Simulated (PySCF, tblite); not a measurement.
# C5H4AsBN2: geometry, infrared bands and NMR shifts

What infrared bands and NMR shifts should C5H4AsBN2 (`N#CCC#CB([AsH2])C#N`) show?

The runs use tblite 0.8.0 and PySCF 2.14.0, with density-fitted response routines of our own; the level of theory stands in each step. All values are computed, except where a source is named. Atoms are numbered from 0 throughout.

**1. The molecule as given**

13 atoms, charge 0, multiplicity 1; geometry from: force field or distance geometry start.

Bonds of the start (Å): N0–C1 1.15, C1–C2 1.49, C2–C3 1.45, C3–C4 1.21, C4–B5 1.55, B5–As6 2.04, B5–C7 1.55, C7–N8 1.17, C2–H9 1.11, C2–H10 1.11, As6–H11 1.56, As6–H12 1.55.

**2. Optimising the geometry with GFN2-xTB**

The job: settings as JSON, then the geometry in Å.

```
{"job": {"kind": "relax", "xc": "GFN2-xTB", "basis": "xTB"}, "charge": 0, "multiplicity": 1}
N     -2.779300     2.794100    -0.494700
C     -2.666900     1.650800    -0.483100
C     -2.510900     0.167900    -0.446700
C     -1.149200    -0.223000    -0.129900
C     -0.013600    -0.559500     0.139000
B      1.448800    -0.957500     0.466600
As     2.580100     0.474200     1.380200
C      2.086200    -2.017700    -0.460600
N      2.559400    -2.836700    -1.150400
H     -2.776600    -0.203000    -1.457300
H     -3.254400    -0.200200     0.291100
H      4.059500     0.027500     1.569500
H      2.412500     1.883700     0.758700
```

Started as:

```bash
$ OMP_NUM_THREADS=1 python probes_run.py task.json out
```

This one command runs all jobs of the session in turn.

Log:

```text
step      E/eV     max force
  0    -597.98051    2.406
  1    -598.12334    5.523
  2    -598.49465    1.935
  3    -598.71346    1.809
  4    -598.73846    3.566
  5    -598.87684    1.370
  6    -598.87578    3.087
  7    -598.95852    0.689
  8    -599.01526    0.896
  9    -599.05186    0.775
 10    -599.07001    0.448
 11    -599.08482    0.312
 12    -599.09255    0.278
 13    -599.09919    0.245
 14    -599.10549    0.250
 15    -599.11395    0.271
 16    -599.12243    0.268
 17    -599.12745    0.164
 18    -599.12938    0.142
 19    -599.13070    0.112
 20    -599.13235    0.145
 21    -599.13425    0.150
 22    -599.13618    0.135
 23    -599.13797    0.147
 24    -599.13975    0.122
 25    -599.14151    0.122
 26    -599.14309    0.106
 27    -599.14448    0.111
 28    -599.14570    0.118
 29    -599.14676    0.096
 30    -599.14791    0.095
 31    -599.14925    0.120
 32    -599.15069    0.129
 33    -599.15197    0.123
 34    -599.15288    0.077
 35    -599.15361    0.077
 36    -599.15451    0.100
 37    -599.15544    0.120
 38    -599.15611    0.091
 39    -599.15654    0.047
 40    -599.15689    0.065
 41    -599.15728    0.080
 42    -599.15771    0.068
 43    -599.15809    0.046
 44    -599.15846    0.055
 45    -599.15892    0.091
 46    -599.15951    0.110
 47    -599.16005    0.093
 48    -599.16049    0.092
 49    -599.16085    0.059
 50    -599.16129    0.063
 51    -599.16172    0.067
 52    -599.16222    0.070
 53    -599.16260    0.052
 54    -599.16298    0.057
 55    -599.16345    0.072
 56    -599.16411    0.068
 57    -599.16487    0.103
 58    -599.16564    0.109
 59    -599.16620    0.073
 60    -599.16680    0.071
 61    -599.16723    0.049
 62    -599.16756    0.054
 63    -599.16771    0.040
 64    -599.16783    0.025
 65    -599.16788    0.022
 66    -599.16795    0.031
 67    -599.16802    0.035
 68    -599.16810    0.030
 69    -599.16820    0.030
 70    -599.16831    0.028
 71    -599.16842    0.039
 72    -599.16851    0.035
 73    -599.16856    0.018
 74    -599.16860    0.023
 75    -599.16867    0.029
 76    -599.16881    0.053
 77    -599.16900    0.068
 78    -599.16921    0.057
 79    -599.16938    0.042
 80    -599.16951    0.029
 81    -599.16962    0.048
 82    -599.16971    0.045
 83    -599.16976    0.030
 84    -599.16978    0.010
 85    -599.16979    0.016
 86    -599.16981    0.025
 87    -599.16983    0.028
 88    -599.16985    0.026
 89    -599.16988    0.015
 90    -599.16991    0.014
 91    -599.16994    0.029
 92    -599.17000    0.045
 93    -599.17010    0.060
 94    -599.17024    0.059
 95    -599.17036    0.034
 96    -599.17041    0.011
 97    -599.17042    0.009
```

Hardware: 1 thread of Arm Neoverse N1, shared host.

The steps of the relaxation: (not every step is listed) (the energy doesn't fall at every step)

| step | energy from step 0 (eV) | largest force (eV/Å) |
| --- | --- | --- |
| 0 | 0.0000 | 2.4055 |
| 1 | -0.1428 | 5.5233 |
| 2 | -0.5141 | 1.9347 |
| 3 | -0.7330 | 1.8094 |
| 4 | -0.7580 | 3.5664 |
| 5 | -0.8963 | 1.3697 |
| 6 | -0.8953 | 3.0869 |
| 7 | -0.9780 | 0.6893 |
| 8 | -1.0348 | 0.8961 |
| 16 | -1.1419 | 0.2680 |
| 24 | -1.1592 | 0.1217 |
| 32 | -1.1702 | 0.1286 |
| 40 | -1.1764 | 0.0649 |
| 48 | -1.1800 | 0.0922 |
| 56 | -1.1836 | 0.0679 |
| 64 | -1.1873 | 0.0249 |
| 72 | -1.1880 | 0.0349 |
| 80 | -1.1890 | 0.0294 |
| 88 | -1.1893 | 0.0256 |
| 92 | -1.1895 | 0.0447 |
| 93 | -1.1896 | 0.0600 |
| 94 | -1.1897 | 0.0593 |
| 95 | -1.1898 | 0.0342 |
| 96 | -1.1899 | 0.0108 |
| 97 | -1.1899 | 0.0088 |

Distances of close pairs at the start and the end, largest changes first:

| bond | before (Å) | after (Å) | change (Å) |
| --- | --- | --- | --- |
| C4–B5 | 1.551 | 1.492 | -0.059 |
| As6–H11 | 1.557 | 1.500 | -0.057 |
| As6–H12 | 1.550 | 1.501 | -0.049 |
| C1–C2 | 1.492 | 1.447 | -0.044 |
| B5–C7 | 1.546 | 1.515 | -0.031 |
| B5–As6 | 2.041 | 2.013 | -0.027 |
| C7–N8 | 1.171 | 1.150 | -0.020 |
| C2–H10 | 1.110 | 1.096 | -0.014 |

The final coordinates are the input of the step that follows.

**3. Vibrational analysis with GFN2-xTB**

The job: settings as JSON, then the geometry in Å.

```
{"job": {"kind": "ir", "xc": "GFN2-xTB", "basis": "xTB"}, "charge": 0, "multiplicity": 1}
N     -2.712677     2.773833    -0.396492
C     -2.613609     1.637333    -0.443156
C     -2.462673     0.199300    -0.500309
C     -1.092930    -0.165849    -0.195894
C      0.057043    -0.442870     0.061527
B      1.481702    -0.784367     0.342173
As     2.620604     0.268406     1.625987
C      2.070354    -2.023736    -0.300114
N      2.563486    -2.946357    -0.778151
H     -2.737376    -0.155387    -1.500404
H     -3.136426    -0.256932     0.234026
H      3.808859     0.295788     0.710291
H      2.149255     1.601326     1.122789
```

Log:

```text
mode    cm-1     km/mol
  1      11.7     11.87
  2      38.8      4.10
  3      72.4      0.12
  4      90.1      5.20
  5     117.0      4.79
  6     126.2      1.20
  7     219.2     21.13
  8     260.1      6.33
  9     316.0      2.97
 10     337.5      2.44
 11     353.3      0.76
 12     365.1      2.46
 13     421.5     13.99
 14     452.6      1.34
 15     559.2      0.87
 16     637.2      2.74
 17     664.4     29.43
 18     820.3     40.21
 19     875.8     16.66
 20     959.0      5.28
 21     994.1    169.20
 22    1002.2     55.77
 23    1097.4      1.38
 24    1209.2     27.71
 25    1273.8      2.48
 26    1372.6     15.08
 27    1918.0    436.96
 28    1924.7    735.23
 29    2276.2    223.17
 30    2316.7     87.48
 31    2416.8    197.73
 32    2927.2      3.04
 33    2939.4      5.41
```

Hardware: 1 thread of Arm Neoverse N1, shared host.

The strongest bands and the atoms that carry them (share of the mass-weighted mode):

| cm⁻¹ | km/mol | atoms |
| --- | --- | --- |
| 820 | 40.2 | B5 56 %, C2 24 % |
| 994 | 169.2 | H12 39 %, H11 37 % |
| 1002 | 55.8 | B5 33 %, C2 14 %, H11 10 % |
| 1918 | 437.0 | H12 52 %, H11 47 % |
| 1925 | 735.2 | H11 52 %, H12 47 % |
| 2276 | 223.2 | C3 51 %, C4 46 % |
| 2317 | 87.5 | C7 57 %, N8 41 % |
| 2417 | 197.7 | C1 59 %, N0 39 % |

**4. Nuclear shieldings: PBE0/pcSseg-1**

The job, as its differences from that of step 3:

```diff
@@ -1,2 +1,2 @@
-{"job": {"kind": "ir", "xc": "GFN2-xTB", "basis": "xTB"}, "charge": 0, "multiplicity": 1}
+{"job": {"kind": "nmr", "xc": "PBE0", "basis": "pcSseg-1"}, "charge": 0, "multiplicity": 1}
 N     -2.712677     2.773833    -0.396492
```

Level: GIAO PBE0/pcSseg-1 NMR shielding, non-relativistic, gas phase.

Log:

```text
coarse grid: 58544 points
cycle   1  E = -2562.0388874663  dE =  4.778e-01  |g| = 8.765e-01  |ddm| = 3.988e+00
cycle   2  E = -2561.7465962117  dE =  2.923e-01  |g| = 1.362e+00  |ddm| = 1.460e+00
cycle   3  E = -2562.1004017875  dE = -3.538e-01  |g| = 4.204e-01  |ddm| = 1.135e+00
cycle   4  E = -2562.1366065404  dE = -3.620e-02  |g| = 8.100e-02  |ddm| = 2.961e-01
cycle   5  E = -2562.1373333157  dE = -7.268e-04  |g| = 4.475e-02  |ddm| = 1.009e-01
cycle   6  E = -2562.1377754658  dE = -4.422e-04  |g| = 1.323e-02  |ddm| = 3.362e-02
cycle   7  E = -2562.1378142499  dE = -3.878e-05  |g| = 2.171e-03  |ddm| = 1.408e-02
cycle   8  E = -2562.1378156617  dE = -1.412e-06  |g| = 6.028e-04  |ddm| = 3.459e-03
final grid: 123800 points
cycle   9  E = -2562.1378210766  dE =  1.783e-07  |g| = 1.119e-03  |ddm| = 2.189e-03
cycle  10  E = -2562.1378198938  dE =  1.183e-06  |g| = 2.586e-03  |ddm| = 2.392e-03
cycle  11  E = -2562.1378213485  dE = -1.455e-06  |g| = 2.771e-04  |ddm| = 1.626e-03
cycle  12  E = -2562.1378213662  dE = -1.769e-08  |g| = 7.091e-05  |ddm| = 2.349e-04
cycle  13  E = -2562.1378213675  dE = -1.317e-09  |g| = 7.305e-06  |ddm| = 5.943e-05
cycle  14  E = -2562.1378213676  dE = -1.819e-11  |g| = 5.106e-06  |ddm| = 1.169e-05
converged SCF energy = -2562.1378213676

GIAO shielding tensors (ppm)
atom      isotropic    diamagn.    paramagn.     s11        s22        s33       span
  0 N      -37.727     339.285    -377.012   -209.847   -202.784    299.451    509.298
  1 C       69.973     261.587    -191.614    -43.637    -39.153    292.708    336.345
  2 C      174.441     249.510     -75.068    165.404    173.795    184.126     18.722
  3 C       35.679     274.051    -238.372    -11.073     11.808    106.301    117.374
  4 C       86.837     257.847    -171.010    -10.921      0.220    271.210    282.131
  5 B       31.166     193.525    -162.359    -94.344     54.259    133.583    227.927
  6 As    1687.694    2878.333   -1190.639   1342.759   1752.220   1968.103    625.344
  7 C       57.289     260.419    -203.130    -63.924    -60.101    295.890    359.814
  8 N     -139.441     337.210    -476.652   -293.886   -233.090    108.652    402.538
  9 H       27.949      26.324       1.625     22.894     26.722     34.230     11.335
 10 H       27.952      25.941       2.011     23.444     26.604     33.808     10.364
 11 H       28.053      27.991       0.061     21.174     23.765     39.219     18.045
 12 H       28.018      30.487      -2.469     20.822     24.443     38.789     17.967
```

Wall time 70 s (1 thread of Arm Neoverse N1, shared host); peak memory 1 GiB.

Shifts follow as δ = σ(reference) − σ, with reference shieldings (ppm) from runs at the same level and on the same kind of geometry: 1H TMS 31.72, 13C TMS 186.9, 15N NH3 267.7, 11B BF3·OEt2 100.1, 75As AsH3 1989. The references are single molecules in the gas phase, so shifts against H2O, NH3, PH3, H3PO4 or CFCl3 are not on the usual liquid scales and can be off by tens of ppm. Shifts against hydride references such as AlH4− lie on their own scale. Atoms listed in one row are averaged.

| atoms | environment | σ (ppm) | δ (ppm) |
| --- | --- | --- | --- |
| C3 | alkyne carbon | 35.7 | 151.2 |
| C7 | nitrile carbon | 57.3 | 129.6 |
| C1 | nitrile carbon | 70.0 | 117.0 |
| C4 | alkyne carbon | 86.8 | 100.1 |
| C2 | sp3 CH2 α to a nitrile | 174.4 | 12.5 |
| H9, H10 | hydrogen on an sp3 CH2 α to a nitrile | 27.95 | 3.77 |
| H11, H12 | hydrogen on an arsenic bonded to B | 28.04 | 3.68 |
| N8 | nitrile nitrogen | -139.4 | 407.2 |
| N0 | nitrile nitrogen | -37.7 | 305.5 |
| B5 | boron bonded to 2 C, As | 31.2 | 68.9 |
| As6 | arsenic bonded to B, 2 H | 1688 | 301 |

Charges from the same density, by scheme (e):

| atoms | Mulliken | IAO | Hirshfeld | ESP fit |
| --- | --- | --- | --- | --- |
| N0 | -0.22 | -0.22 | -0.21 | -0.47 |
| C1 | 0.06 | 0.15 | 0.09 | 0.50 |
| C2 | -0.15 | -0.31 | -0.01 | -0.58 |
| C3 | -0.07 | 0.04 | 0.01 | 0.32 |
| C4 | -0.21 | -0.13 | -0.12 | -0.46 |
| B5 | 0.49 | 0.00 | 0.13 | 0.33 |
| As6 | -0.20 | 0.18 | 0.11 | -0.11 |
| C7 | -0.08 | 0.05 | 0.00 | 0.23 |
| N8 | -0.21 | -0.18 | -0.18 | -0.38 |

Mayer bond orders: N0–C1 3.05, C1–C2 1.02, C2–C3 1.08, C3–C4 2.54, C4–B5 1.09, B5–As6 1.03, B5–C7 0.94, C7–N8 2.86.

**5. Summary of results**

| quantity | value |
| --- | --- |
| strongest single infrared mode (GFN2-xTB) | 1925 cm⁻¹, 735 km/mol |
| zero-point energy (GFN2-xTB) | 44.8 kcal/mol |
| 13C shifts against TMS (PBE0/pcSseg-1) | 151.2, 129.6, 117.0, 100.1, 12.5 ppm |
| 1H shifts against TMS (PBE0/pcSseg-1, means over atoms taken as alike) | 3.77, 3.68 ppm |
| 15N shifts against NH3 (PBE0/pcSseg-1) | 407.2, 305.5 ppm |
| 11B shifts against BF3·OEt2 (PBE0/pcSseg-1) | 68.9 ppm |
| 75As shifts against AsH3 (PBE0/pcSseg-1) | 301 ppm |

Over 97 steps the energy fell by 1.190 eV; of the close pairs, C4–B5 changed most, 1.551 to 1.492 Å. No mode is imaginary among the 33: a minimum at this level. The strongest single mode, at 1925 cm⁻¹, moves mainly H11 and H12. Unscaled tight-binding wavenumbers are off by several per cent, some by more. Its intensities can rank the bands wrongly. At PBE0/pcSseg-1: The largest span, 625 ppm, is at As6, where the paramagnetic term is -1191 ppm. Spin-orbit coupling is left out, which matters for shieldings and couplings at and beside the heavy atoms.
